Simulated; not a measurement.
BaCa:

```xyz
2
Lattice="1.9202 1.1086 4.6723 -1.9202 1.1086 4.6723 0.0000 -2.2172 4.6723" Properties=species:S:1:pos:R:3 pbc="T T T"
Ba    0.0000    0.0000    0.0000
Ca    0.0000    0.0000    7.0084
```

The cell was built by a generator and needn't be a form met in nature.

- Program: an electronic-structure code
- Task: single point
- Functional: PBE
- Potentials or basis: all-electron LAPW, scalar-relativistic
- Cutoff: 143 eV (chosen from the basis error)
- Basis error allowed: 0.001 eV/atom
- k mesh: 8 × 8 × 8
- Occupations: fermi-dirac, width 0.05 eV
- Spin: no spin polarisation

On this cell: pressure 13.4 GPa; largest force under 0.003 eV/Å; band gap on the k mesh none (metal or under the smearing width).

The same run follows on a disturbed copy (atoms moved at random, drawn with an rms of 0.05 Å):

```xyz
2
Lattice="1.9202 1.1086 4.6723 -1.9202 1.1086 4.6723 0.0000 -2.2172 4.6723" Properties=species:S:1:pos:R:3 pbc="T T T"
Ba   -0.0078    0.0645   -0.0288
Ca    0.0059    0.0270    6.9823
```

Question: What does the disturbed cell give?

Answer: The energy (extrapolated to zero smearing) moves by +0.2 meV/atom; pressure 13.4 GPa; largest force 0.026 eV/Å; band gap on the k mesh none (metal or under the smearing width).

Forces on the atoms (eV/Å):
```
Ba   0.008 -0.022  0.011
Ca  -0.008  0.022 -0.011
```

Stress tensor (GPa, compression positive):
```
10.64  0.00  0.01
 0.00 10.65  0.01
 0.01  0.01 19.01
```

Timing: of two timed runs behind this (PBE single point; inputs of 2 atoms), the shorter took 15 s of wall time and the longer 87 s, on one thread of Intel Xeon Platinum 8488C (Sapphire Rapids). Launch command: `dft run input.yaml --threads 1 --pin off --max-ram 3072MiB --backend cpu --events-out ev --progress --plain --runs-dir out`. The hosts were shared, and the program was a development build.
